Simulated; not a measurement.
**Ni3BSb: magnetic states**

This session on Ni3BSb sets out to relax the cell, then find which magnetic order is lowest.

Program: an electronic-structure code. Level of theory: DFT PBE, scalar-relativistic, plane waves, PAW for the base; runs at other levels say so in their headings and inputs. These are calculated values, not measurements.

### Step 1. The structure to begin with

It takes space group Pm-3m (No. 221, cubic). The conventional cell has a = 3.975 Å, b = 3.975 Å, c = 3.975 Å, α = 90.00°, β = 90.00°, γ = 90.00°. Sb (site symmetry m-3m) has 12 Ni at 2.81 Å as nearest neighbours. Around B (site symmetry m-3m) lie 6 Ni at 1.99 Å. Ni (site symmetry 4/mmm) is surrounded by 2 B at 1.99 Å.

As a file:

```xyz
5
Lattice="3.9755 0.0000 0.0000 0.0000 3.9755 0.0000 0.0000 0.0000 3.9755" Properties=species:S:1:pos:R:3 pbc="T T T"
Sb    0.0000    0.0000    0.0000
B     1.9877    1.9877    1.9877
Ni    1.9877    1.9877    0.0000
Ni    1.9877    0.0000    1.9877
Ni    0.0000    1.9877    1.9877
```

This is a hypothetical structure, made by putting the elements on a prototype's sites.

### Step 2. Probe: one point at the start

Contents of input.yaml:

```yaml
crystal:
  lattice:
    - [3.9754512268, 0.0, 0.0]
    - [0.0, 3.9754512268, 0.0]
    - [0.0, 0.0, 3.9754512268]
  atoms:
    - { symbol: Sb, position: [0.0, 0.0, 0.0] }
    - { symbol: B, position: [0.5, 0.5, 0.5] }
    - { symbol: Ni, position: [0.5, 0.5, 0.0], spin: 1.0 }
    - { symbol: Ni, position: [0.5, 0.0, 0.5], spin: 1.0 }
    - { symbol: Ni, position: [0.0, 0.5, 0.5], spin: 1.0 }
basis:
  ecutwfc: 420
kpoints:
  mp_grid: { grid: [4, 4, 4] }
hamiltonian:
  xc: pbe
scf:
  occupations: { method: gaussian, width: 0.1 }
  lower_state_search: "off"
output:
  forces: true
  stress: true
  eigenvalues: true
  populations: true
magnetization:
  spin_polarized: true
```

Run with:

```sh
$ dft run input.yaml --threads 1 --pin off --max-ram 2560MiB --backend cpu --events-out ev --progress --plain --runs-dir out
```

The log of the run, cut to the lines that bear on the results:

```text
[...]
SCF converged after 17 iterations
Magnetization: 0.0000 μB (36.0000 up, 36.0000 down)
Absolute magnetization: 0.0000 μB (∫|ρ↑−ρ↓|, with the PAW one-centre terms)
Spin contamination: 0.0000 ħ² per cell (⟨S²⟩ above its minimum at these occupations)
Per-site moments (μB) at R_I (Å): [(6.24060862138415e-7, 1.1595657648079971), (2.1055566325545576e-6, 0.8199368155275001), (-1.2132255140977486e-8, 0.8199368155275001), (-1.2132255414336054e-8, 0.8199368155275001), (-1.2132255218177733e-8, 0.8199368155275001)]
Free energy (F): -24159.894559 eV
[...]
E sigma→0 (E₀):  -24159.886337 eV
Entropy (-TS):   -0.016443 eV (-3.289 meV/atom)
Fermi energy:    15.858761 eV
[...]
  atom   2  B      0.00000000     0.00000000    -0.00000000
  atom   3  Ni     0.00000000     0.00000000     0.00000000
  atom   4  Ni     0.00000000    -0.00000000     0.00000000
  atom   5  Ni     0.00000000     0.00000000     0.00000000
[...]
--- Stress (GPa, compression-positive) ---
       -2.887758      -0.000000       0.000000
        0.000000      -2.887758      -0.000000
        0.000000       0.000000      -2.887758
  P = ⅓ Tr σ = -2.8878 GPa (-28.878 kbar)
--- Band table (eV; the first three rows and the last of 20) ---
[...]
--- Löwdin populations: 5 sites ---
  site symbol       q [e]    m [muB]
     0     Sb     15.1013     0.0000
     1      B      4.0363     0.0000
     2     Ni     17.4587    -0.0000
     3     Ni     17.4587    -0.0000
     4     Ni     17.4587    -0.0000
  spilling = 0.006755 (of n_electrons = 72.000000)
```

It took 17 s on 1 thread of Intel Xeon at 2.50GHz (Skylake/Cascade Lake), shared host; peak memory 0.39 GiB.

Per atom:

| atom | Löwdin electrons |
| --- | --- |
| Sb1 | 15.10 |
| B2 | 4.04 |
| Ni3 | 17.46 |
| Ni4 | 17.46 |
| Ni5 | 17.46 |

The Löwdin counts miss 0.49 of the 72 electrons, which the atomic orbitals do not span, so they are no charges.

From the probe: pressure -2.9 GPa, largest force 0.00 eV/Å, gap on this mesh none (metal). By this gap the next run takes a mesh of 10×10×10.

### Step 3. Relaxing cell and atoms

Contents of input.yaml:

```yaml
crystal:
  lattice:
    - [3.9754512268, 0.0, 0.0]
    - [0.0, 3.9754512268, 0.0]
    - [0.0, 0.0, 3.9754512268]
  atoms:
    - { symbol: Sb, position: [0.0, 0.0, 0.0] }
    - { symbol: B, position: [0.5, 0.5, 0.5] }
    - { symbol: Ni, position: [0.5, 0.5, 0.0] }
    - { symbol: Ni, position: [0.5, 0.0, 0.5] }
    - { symbol: Ni, position: [0.0, 0.5, 0.5] }
basis:
  ecutwfc: 420
kpoints:
  mp_grid: { grid: [10, 10, 10] }
hamiltonian:
  xc: pbe
scf:
  occupations: { method: gaussian, width: 0.1 }
output:
  forces: true
  stress: true
  eigenvalues: true
relax:
  adjacent_minimum: "off"
  f_tol: 0.01
  max_steps: 80
  cell: { stress_tol: 0.05 }
```

Run with:

```sh
$ dft run input.yaml --threads 1 --pin off --max-ram 2560MiB --backend cpu --events-out ev --progress --plain --runs-dir out
```

The log of the run:

```text
Warning: RAYON_NUM_THREADS=1 ignored (pool sized by the plan → 1); use --threads N
Engine: dft, x86_64-unknown-linux-gnu
Pseudopotentials: kind: paw
Pseudopotential: Sb, paw, valence charge 15, recommended cutoff 420 eV (normal), Sb.paw
Pseudopotential: B, paw, valence charge 3, recommended cutoff 420 eV (normal), B.paw
Pseudopotential: Ni, paw, valence charge 18, recommended cutoff 420 eV (normal), Ni.paw
Functional definition: PBE
  parameter kappa = 0.804
  parameter beta = 0.06672455060314922
  exchange = pbe_x(kappa = kappa, mu = beta*pi^2/3)
  correlation = pbe_c(beta = beta)
Crystal: 5 atoms, lattice volume = 62.829 Å³
Basis set: ecut = 420 eV, 1237 PW (Γ), exchange–correlation on 54×54×54 points (8 copies of the dense FFT grid, shifted against one another)
Bands: 44, of which v1, the nominal top of the filled ones, is band 36 counted from 1 (35 counted from 0)
Symmetry: 48 space group operations
Space group: Pm-3m (ITA 221), of the structure as read, at distance tolerance 4.0e-5 Å
k-points: 56 of 1000
Non-local potential: Sb, projectors of the file, l = 0: 2, l = 1: 2, l = 2: 2, l = 3: 2
Non-local potential: B, projectors of the file, l = 0: 2, l = 1: 2, l = 2: 1
Non-local potential: Ni, projectors of the file, l = 0: 3, l = 1: 2, l = 2: 3, l = 3: 1
PAW form: soft (Blöchl's): semilocal exchange-correlation on the pseudo side does not see the compensation charge
PAW one-centre angular grid: Sb, 590 points (default); XC on 64 Gauss nodes
PAW one-centre angular grid: B, 110 points (default); XC on 64 Gauss nodes
PAW one-centre angular grid: Ni, 590 points (default); XC on 64 Gauss nodes
Initial density: superposition of atomic densities (neutral atoms: chi_scale 0, normalization atom), corrected by the library's trained network
Initial wavefunctions: pseudopotential atomic-orbital guess
Functional: x = pbe(κ = 0.804, μ = 0.2195149727645171), c = pbe(β = 0.06672455060314922)
SCF iter   1: F=—  HF=-24159.885490 eV  |F-HF|=—  |Δ(HF+E_count)|=         —  Δρ=5.56e-3  dr2=1.09e-2  ethr=1.77e-3  ⟨swp⟩=6.4  Hψ=9360  notcnv=0  defer=6
preconditioner: auto → Kerker (q_TF=auto, 2.791 Å⁻¹)  [metal: Δε(μ)=0.029 eV  Ē_g=12.999 eV  σ=0.100 eV  W_gap=0.16  n_scr=26 (ndim 8)  ℏωp=32.5 eV  f_vac=0.000  D(μ)=3.70/eV (n_scr^D=32)]
SCF iter   2: F=—  HF=-24159.884307 eV  |F-HF|=—  |Δ(HF+E_count)|=   1.18e-3  Δρ=2.05e-3  dr2=1.51e-3  ethr=1.52e-5  ⟨swp⟩=2.0  Hψ=3741  notcnv=0  defer=6
SCF iter   3: F=—  HF=-24159.884243 eV  |F-HF|=—  |Δ(HF+E_count)|=   6.44e-5  Δρ=7.17e-4  dr2=2.32e-4  ethr=2.10e-6  ⟨swp⟩=1.0  Hψ=2324  notcnv=0  defer=6
SCF iter   4: F=—  HF=-24159.884240 eV  |F-HF|=—  |Δ(HF+E_count)|=   2.56e-6  Δρ=1.55e-4  dr2=1.39e-5  ethr=3.23e-7  ⟨swp⟩=2.1  Hψ=2776  notcnv=0  defer=6
SCF iter   5: F=—  HF=-24159.884255 eV  |F-HF|=—  |Δ(HF+E_count)|=   1.49e-5  Δρ=5.53e-5  dr2=2.12e-6  ethr=1.93e-8  ⟨swp⟩=2.0  Hψ=2777  notcnv=0  defer=6
SCF iter   6: F=—  HF=-24159.884255 eV  |F-HF|=—  |Δ(HF+E_count)|=   1.43e-7  Δρ=1.34e-5  dr2=1.33e-7  ethr=2.94e-9  ⟨swp⟩=2.3  Hψ=3474  notcnv=0  defer=6
SCF iter   7: F=-24159.884255 eV  HF=-24159.884255 eV  |F-HF|=5.02e-10  |Δ(HF+E_count)|=   2.82e-9  Δρ=3.38e-6  dr2=4.64e-9  ethr=1.39e-10  ⟨swp⟩=7.4  Hψ=10043  notcnv=0
SCF 1 converged in 7 iterations: F = -24159.884255 eV  dr2 = 4.64e-9
relax step   1: F+E_penalty+E_count = -24159.88425490 eV  Δ(F+E_penalty+E_count) = +0.000e0 eV  max|allowed force component| = 4.591e-29 eV/Å  Δτ_max = 0.0000 Å  P = -2.216 GPa  Ω = 62.829 Å³  (7 SCF iters, dr2 threshold 1.00e-7 eV, accepted)
Crystal: 5 atoms, lattice volume = 62.202 Å³
Basis set: ecut = 420 eV, 1213 PW (Γ), exchange–correlation on 54×54×54 points (8 copies of the dense FFT grid, shifted against one another)
Initial density: handed on by an earlier stage of this run
Initial wavefunctions: those handed on with the density
iter 1 solved again at ethr=3.39e-6 eV; its pass at ethr=3.10e-3 eV (dr2=2.44e-3 eV) is discarded
SCF iter   1: F=—  HF=-24159.891143 eV  |F-HF|=—  |Δ(HF+E_count)|=         —  Δρ=1.28e-3  dr2=2.56e-3  ethr=3.39e-6  ⟨swp⟩=2.0  Hψ=10514  notcnv=0
preconditioner: auto → Kerker (q_TF=auto, 2.796 Å⁻¹)  [metal: Δε(μ)=0.027 eV  Ē_g=13.053 eV  σ=0.100 eV  W_gap=0.15  n_scr=26 (ndim 8)  ℏωp=32.6 eV  f_vac=0.000  D(μ)=3.71/eV (n_scr^D=32)]
SCF iter   2: F=—  HF=-24159.890757 eV  |F-HF|=—  |Δ(HF+E_count)|=   3.85e-4  Δρ=8.17e-4  dr2=1.16e-3  ethr=3.39e-6  ⟨swp⟩=1.0  Hψ=2464  notcnv=0
SCF iter   3: F=—  HF=-24159.890452 eV  |F-HF|=—  |Δ(HF+E_count)|=   3.05e-4  Δρ=1.90e-4  dr2=3.14e-5  ethr=1.62e-6  ⟨swp⟩=2.0  Hψ=3001  notcnv=0
SCF iter   4: F=—  HF=-24159.890458 eV  |F-HF|=—  |Δ(HF+E_count)|=   5.91e-6  Δρ=7.14e-5  dr2=2.21e-6  ethr=4.36e-8  ⟨swp⟩=2.0  Hψ=3036  notcnv=0
iter 5 did not close the SCF: its close was put off for the readings that it lacked (scf_convergence_deferred on its scf_iter line)
SCF iter   5: F=-24159.890457 eV  HF=-24159.890458 eV  |F-HF|=3.34e-7  |Δ(HF+E_count)|=   6.14e-7  Δρ=2.33e-5  dr2=3.30e-7  ethr=3.07e-9  ⟨swp⟩=2.1  Hψ=3718  notcnv=0
SCF iter   6: F=-24159.890458 eV  HF=-24159.890458 eV  |F-HF|=7.66e-9  |Δ(HF+E_count)|=   7.45e-8  Δρ=4.85e-6  dr2=1.61e-8  ethr=4.59e-10  ⟨swp⟩=3.0  Hψ=8722  notcnv=0
SCF 2 converged in 6 iterations: F = -24159.890458 eV  dr2 = 1.61e-8
relax step   2: F+E_penalty+E_count = -24159.89045771 eV  Δ(F+E_penalty+E_count) = -6.203e-3 eV  max|allowed force component| = 6.764e-30 eV/Å  Δτ_max = 0.0000 Å  P = -0.741 GPa  Ω = 62.202 Å³  energy of the carried Pulay correction = +3.895e-4 eV  (6 SCF iters, dr2 threshold 5.00e-7 eV, accepted)
Crystal: 5 atoms, lattice volume = 61.892 Å³
iter 1 solved again at ethr=8.55e-7 eV; its pass at ethr=3.10e-3 eV (dr2=6.16e-4 eV) is discarded
SCF iter   1: F=—  HF=-24159.891523 eV  |F-HF|=—  |Δ(HF+E_count)|=         —  Δρ=6.44e-4  dr2=6.43e-4  ethr=8.55e-7  ⟨swp⟩=2.1  Hψ=10499  notcnv=0
preconditioner: auto → Kerker (q_TF=auto, 2.798 Å⁻¹)  [metal: Δε(μ)=0.029 eV  Ē_g=13.089 eV  σ=0.100 eV  W_gap=0.16  n_scr=26 (ndim 8)  ℏωp=32.7 eV  f_vac=0.000  D(μ)=3.69/eV (n_scr^D=32)]
SCF iter   2: F=—  HF=-24159.891428 eV  |F-HF|=—  |Δ(HF+E_count)|=   9.45e-5  Δρ=4.12e-4  dr2=2.93e-4  ethr=8.55e-7  ⟨swp⟩=1.0  Hψ=2464  notcnv=0
SCF iter   3: F=—  HF=-24159.891354 eV  |F-HF|=—  |Δ(HF+E_count)|=   7.40e-5  Δρ=9.46e-5  dr2=7.77e-6  ethr=4.08e-7  ⟨swp⟩=2.0  Hψ=3001  notcnv=0
SCF iter   4: F=—  HF=-24159.891353 eV  |F-HF|=—  |Δ(HF+E_count)|=   1.40e-6  Δρ=3.64e-5  dr2=5.53e-7  ethr=1.08e-8  ⟨swp⟩=2.0  Hψ=3060  notcnv=0
iter 5 did not close the SCF: its close was put off for the readings that it lacked (scf_convergence_deferred on its scf_iter line)
SCF iter   5: F=-24159.891353 eV  HF=-24159.891353 eV  |F-HF|=8.61e-8  |Δ(HF+E_count)|=   1.52e-7  Δρ=1.18e-5  dr2=8.36e-8  ethr=7.69e-10  ⟨swp⟩=2.1  Hψ=3812  notcnv=0
SCF iter   6: F=-24159.891353 eV  HF=-24159.891353 eV  |F-HF|=2.07e-9  |Δ(HF+E_count)|=   1.91e-8  Δρ=2.49e-6  dr2=4.24e-9  ethr=1.16e-10  ⟨swp⟩=2.1  Hψ=7371  notcnv=0
SCF 3 converged in 6 iterations: F = -24159.891353 eV  dr2 = 4.24e-9
relax step   3: F+E_penalty+E_count = -24159.89135285 eV  Δ(F+E_penalty+E_count) = -8.951e-4 eV  max|allowed force component| = 5.212e-29 eV/Å  Δτ_max = 0.0000 Å  P = +0.021 GPa  Ω = 61.892 Å³  energy of the carried Pulay correction = +5.836e-4 eV  (6 SCF iters, dr2 threshold 5.00e-7 eV, accepted)
Initial wavefunctions: pseudopotential atomic-orbital guess (no wavefunctions were taken with the density)
iter 1 solved again at ethr=4.31e-8 eV; its pass at ethr=3.10e-3 eV (dr2=3.10e-5 eV) is discarded
SCF iter   1: F=—  HF=-24159.890739 eV  |F-HF|=—  |Δ(HF+E_count)|=         —  Δρ=2.80e-5  dr2=6.92e-8  ethr=4.31e-8  ⟨swp⟩=3.5  Hψ=15502  notcnv=0
preconditioner: auto → Kerker (q_TF=auto, 2.798 Å⁻¹)  [metal: Δε(μ)=0.031 eV  Ē_g=13.093 eV  σ=0.100 eV  W_gap=0.17  n_scr=26 (ndim 8)  ℏωp=32.7 eV  f_vac=0.000  D(μ)=3.69/eV (n_scr^D=32)]
SCF iter   2: F=—  HF=-24159.890742 eV  |F-HF|=—  |Δ(HF+E_count)|=   3.33e-6  Δρ=2.37e-5  dr2=1.69e-7  ethr=9.60e-11  ⟨swp⟩=2.0  Hψ=4489  notcnv=0
SCF iter   3: F=—  HF=-24159.890742 eV  |F-HF|=—  |Δ(HF+E_count)|=   5.05e-9  Δρ=5.52e-6  dr2=8.17e-9  ethr=9.60e-11  ⟨swp⟩=2.1  Hψ=3087  notcnv=0
SCF iter   4: F=—  HF=-24159.890742 eV  |F-HF|=—  |Δ(HF+E_count)|=   1.03e-9  Δρ=8.23e-7  dr2=1.20e-10  ethr=1.13e-11  ⟨swp⟩=2.0  Hψ=3479  notcnv=0
iter 5 did not close the SCF: its close was put off for the readings that it lacked (scf_convergence_deferred on its scf_iter line)
SCF iter   5: F=-24159.890742 eV  HF=-24159.890742 eV  |F-HF|=1.46e-11  |Δ(HF+E_count)|=  4.22e-10  Δρ=3.18e-7  dr2=3.72e-11  ethr=1.00e-12  ⟨swp⟩=2.2  Hψ=4475  notcnv=0
SCF iter   6: F=-24159.890742 eV  HF=-24159.890742 eV  |F-HF|=0.00e0  |Δ(HF+E_count)|=    0.00e0  Δρ=7.38e-8  dr2=2.97e-12  ethr=1.00e-12  ⟨swp⟩=3.1  Hψ=8122  notcnv=0
SCF 4 converged in 6 iterations: F = -24159.890742 eV  dr2 = 2.97e-12
relax step   4: F+E_penalty+E_count = -24159.89074190 eV  Δ(F+E_penalty+E_count) = +6.109e-4 eV  max|allowed force component| = 1.110e-28 eV/Å  Δτ_max = 0.0000 Å  P = +0.025 GPa  Ω = 61.892 Å³  stress off target by 2.47e-2 GPa  SCF on the basis re-selected at this cell (its energy is not comparable with the rows above)  (6 SCF iters)
basis re-selected at this cell: Δ(F+E_penalty+E_count) = +6.109e-4 eV, ΔP = +0.004 GPa vs the last step (what re-selecting the basis moved, of the pressure what is left beyond the Pulay correction that the steps carried, after the strain that the cell walked since its last selection, with what the two solves' SCF thresholds leave and, on support functions, any second-order correction that the steps lacked; it is no measure of the basis error at this ecutwfc). This SCF's stress stands 2.47e-2 GPa from its target on what of the cell is left free (relax.cell.stress_tol is 5.00e-2 GPa) and its largest allowed force component is 1.11e-28 eV/Å (relax.f_tol is 1.00e-2 eV/Å): within both
SCF converged after 6 iterations
Free energy (F): -24159.890742 eV
Harris-Foulkes:  -24159.890742 eV  (|F-HF|=0.00e0)
Internal energy: -24159.872293 eV  (E = F + TS)
E sigma→0 (E₀):  -24159.881517 eV
Entropy (-TS):   -0.018449 eV (-3.690 meV/atom)
Fermi energy:    16.221587 eV
--- Per-component energies (eV) ---
  E_band       = -1016.286313
  E_kinetic    = 1109.345841
  E_local      = -12916.309768  (includes V_loc(G=0)·N_el)
  E_nonlocal   = 2297.025945
  E_hartree    = 5528.606042
  E_xc         = -425.177310
  E_vxc        = -462.860447  (∫ρ·V_xc dr)
  E_paw        = -9558.342501  (= ΣΔE_a)
  E_vpaw       = -2100.701269  (= ΣTr[D̂ρ^β])
  E_aug_tail   = 0.001506  (compensation charges beyond the density's cutoff)
  E_ewald      = -10195.022047
  E_smearing   = -0.018449  (= −TS)
  E_closure    = -0.000000  (closes the sum)
  Σ components = -24159.890742   (vs F -24159.890742, Δ=0.00e0)
--- Forces (eV/Å), atoms counted from 1 ---
  atom   1  Sb     0.00000000    -0.00000000    -0.00000000
  atom   2  B      0.00000000     0.00000000     0.00000000
  atom   3  Ni     0.00000000     0.00000000     0.00000000
  atom   4  Ni     0.00000000     0.00000000     0.00000000
  atom   5  Ni     0.00000000    -0.00000000     0.00000000
  max |Σ_I F_I| component: 2.45e-28 eV/Å
--- Stress (GPa, compression-positive) ---
        0.024668      -0.000000       0.000000
       -0.000000       0.024668       0.000000
        0.000000       0.000000       0.024668
  P = ⅓ Tr σ = 0.0247 GPa (0.247 kbar)
--- Band table (eV; the first three rows and the last of 56) ---
  k-point 0: bands = ["-87.0039", "-86.9971", "-86.9971", "-47.7560", "-47.7560", "-47.7560", "-47.2530", "-47.2530", "-47.2530", "-47.2482", "-47.2482", "-47.2482", "-13.2309", "-13.2309", "-13.2227", "-13.2227", "-13.2227", "3.5841", "7.9780", "12.8147", "12.8147", "12.8147", "13.0128", "13.0128", "13.0128", "13.1004", "13.1004", "14.5264", "14.5264", "14.6864", "14.6864", "14.6864", "15.3373", "15.3373", "15.3373", "15.5365", "16.6244", "18.1545", "18.1545", "18.1545", "19.9880", "19.9880", "25.3971", "25.3971"]
  k-point 1: bands = ["-87.0037", "-86.9972", "-86.9971", "-47.7560", "-47.7560", "-47.7559", "-47.2531", "-47.2529", "-47.2529", "-47.2484", "-47.2484", "-47.2483", "-13.2308", "-13.2296", "-13.2228", "-13.2228", "-13.2226", "3.6742", "7.9504", "12.1626", "12.7801", "12.7801", "12.9905", "12.9905", "13.0278", "13.1581", "13.3875", "14.4467", "14.5258", "14.6686", "14.7151", "14.7151", "15.3374", "15.3847", "15.3847", "15.5052", "16.6394", "18.2060", "18.2060", "18.2967", "20.0194", "20.3703", "24.8682", "25.0183"]
  k-point 2: bands = ["-87.0033", "-86.9976", "-86.9971", "-47.7558", "-47.7558", "-47.7556", "-47.2534", "-47.2526", "-47.2526", "-47.2488", "-47.2488", "-47.2483", "-13.2304", "-13.2261", "-13.2233", "-13.2233", "-13.2225", "3.9406", "7.8065", "11.3680", "12.7060", "12.7060", "12.9280", "12.9280", "13.0687", "13.3223", "13.3351", "14.2858", "14.5225", "14.6205", "14.7111", "14.7111", "15.3376", "15.4128", "15.6141", "15.6141", "16.6308", "18.2843", "18.2843", "18.5546", "20.1197", "21.5137", "23.8132", "24.4190"]
  k-point 55: bands = ["-86.9993", "-86.9993", "-86.9993", "-47.7922", "-47.7360", "-47.7360", "-47.2685", "-47.2685", "-47.2685", "-47.2340", "-47.2340", "-47.2340", "-13.2296", "-13.2296", "-13.2296", "-13.2099", "-13.2099", "6.7968", "9.1132", "10.3231", "10.3231", "10.3231", "11.9056", "11.9056", "11.9056", "13.8562", "13.8562", "13.8562", "14.1297", "14.1297", "14.1297", "14.9397", "14.9397", "15.3666", "15.3666", "15.3666", "15.6314", "17.0513", "17.0513", "17.0513", "26.6807", "26.6807", "26.6807", "28.4320"]
--- Relaxed structure (3 steps of the walk, 3 accepted, 1 SCFs on fresh bases) ---
  F+E_penalty+E_count = -24159.89074190 eV   max|allowed force component| = 1.110e-28 eV/Å   (the final SCF, on the basis selected at the relaxed cell)
  cell:  # Å, volume = 61.8915 Å³
    - [3.9555816879835324, 2.0864241064195054e-34, 6.419766481290786e-35]
    - [8.024708101613482e-35, 3.9555816879835324, 0.0]
    - [6.419766481290786e-35, 0.0, 3.9555816879835324]
  atoms:
    - { symbol: Sb, position: [8.074261406733317e-37, 2.0816455184407493e-37, -1.2994514448065336e-36] }
    - { symbol: B, position: [0.49999999999999994, 0.49999999999999994, 0.49999999999999994] }
    - { symbol: Ni, position: [0.49999999999999994, 0.49999999999999994, -3.784810033281635e-38] }
    - { symbol: Ni, position: [0.49999999999999994, -5.1725737125925164e-37, 0.49999999999999994] }
    - { symbol: Ni, position: [8.07426140432832e-37, 0.49999999999999994, 0.49999999999999994] }
```

Wall time 76 s (1 thread of Intel Xeon at 2.50GHz (Skylake/Cascade Lake), shared host); peak memory 0.46 GiB.

Step by step:

| step | E - E(step 1) (eV/cell) | largest force component (eV/Å) | pressure (GPa) | volume (Å³) |
| --- | --- | --- | --- | --- |
| 1 | 0.0000 | 0.0000 | -2.22 | 62.83 |
| 2 | -0.0062 | 0.0000 | -0.74 | 62.20 |
| 3 | -0.0071 | 0.0000 | 0.02 | 61.89 |
| 4 | -0.0065 | 0.0000 | 0.02 | 61.89 |

Step 1 is the start. Step 4 repeats the geometry before it on a plane-wave basis chosen anew for that cell, so its energy need not be comparable with the rows above.

|  | before | after | change |
| --- | --- | --- | --- |
| a (Å) | 3.975 | 3.956 | -0.5 % |
| b (Å) | 3.975 | 3.956 | -0.5 % |
| c (Å) | 3.975 | 3.956 | -0.5 % |
| volume (Å³/atom) | 12.57 | 12.38 | -1.5 % |
| shortest distance (Å) | 1.988 | 1.978 | -0.5 % |
| space group (0.01 Å) | Pm-3m | Pm-3m | same |

Forces and stress were held to the start's 48 operations: a distortion of lower symmetry was not tested.

### Step 4. Start: large parallel starting moments

Contents of input.yaml:

```yaml
crystal:
  lattice:
    - [3.955581688, 0.0, 0.0]
    - [0.0, 3.955581688, 0.0]
    - [0.0, 0.0, 3.955581688]
  atoms:
    - { symbol: Sb, position: [0.0, 0.0, 0.0] }
    - { symbol: B, position: [0.5, 0.5, 0.5] }
    - { symbol: Ni, position: [0.5, 0.5, 0.0], spin: 2.5 }
    - { symbol: Ni, position: [0.5, 0.0, 0.5], spin: 2.5 }
    - { symbol: Ni, position: [0.0, 0.5, 0.5], spin: 2.5 }
basis:
  ecutwfc: 420
kpoints:
  mp_grid: { grid: [10, 10, 10] }
hamiltonian:
  xc: pbe
scf:
  occupations: { method: gaussian, width: 0.1 }
  lower_state_search: "off"
output:
  forces: true
  stress: true
  eigenvalues: true
  populations: true
magnetization:
  spin_polarized: true
```

Run with:

```sh
$ dft run input.yaml --threads 1 --pin off --max-ram 2560MiB --backend cpu --events-out ev --progress --plain --runs-dir out
```

The log of the run, cut to the lines that bear on the results:

```text
Warning: RAYON_NUM_THREADS=1 ignored (pool sized by the plan → 1); use --threads N
[...]
[... 5 set-up lines as earlier in the session ...]
[...]
Crystal: 5 atoms, lattice volume = 61.892 Å³
Basis set: ecut = 420 eV, 1213 PW (Γ), exchange–correlation on 54×54×54 points (8 copies of the dense FFT grid, shifted against one another)
[...]
WARN: the starting moments were not kept: the SCF closed with an absolute magnetisation of 1.0e-6 μB, where they sum to 7.5 μB in size (3 sites). That is at most 0.1 of that sum. Measured as dr2_m measures the in/out step, that magnetisation stands 2.5e-13 eV from none, at or under the [...]
  atom   4  Ni     0.00000000    -0.00000000     0.00000000
  atom   5  Ni     0.00000000     0.00000000     0.00000000
[...]
--- Stress (GPa, compression-positive) ---
        0.024660      -0.000000       0.000000
       -0.000000       0.024660       0.000000
        0.000000       0.000000       0.024660
  P = ⅓ Tr σ = 0.0247 GPa (0.247 kbar)
--- Band table (eV; the first three rows and the last of 112) ---
[...]
--- Löwdin populations: 5 sites ---
  site symbol       q [e]    m [muB]
     0     Sb     15.0824    -0.0000
     1      B      4.0470    -0.0000
     2     Ni     17.4613    -0.0000
     3     Ni     17.4613    -0.0000
     4     Ni     17.4613    -0.0000
  spilling = 0.006762 (of n_electrons = 72.000000)
```

Run time: 76 s. Hardware: 1 thread of Intel Xeon at 2.50GHz (Skylake/Cascade Lake), shared host; peak memory 0.53 GiB.

Read-out: -4831.9763 eV/atom at zero smearing, pressure 0.02 GPa and no gap on the mesh. The moments have vanished. The log warns that the starting moments were lost.

(Continued in part 2 of 3.)
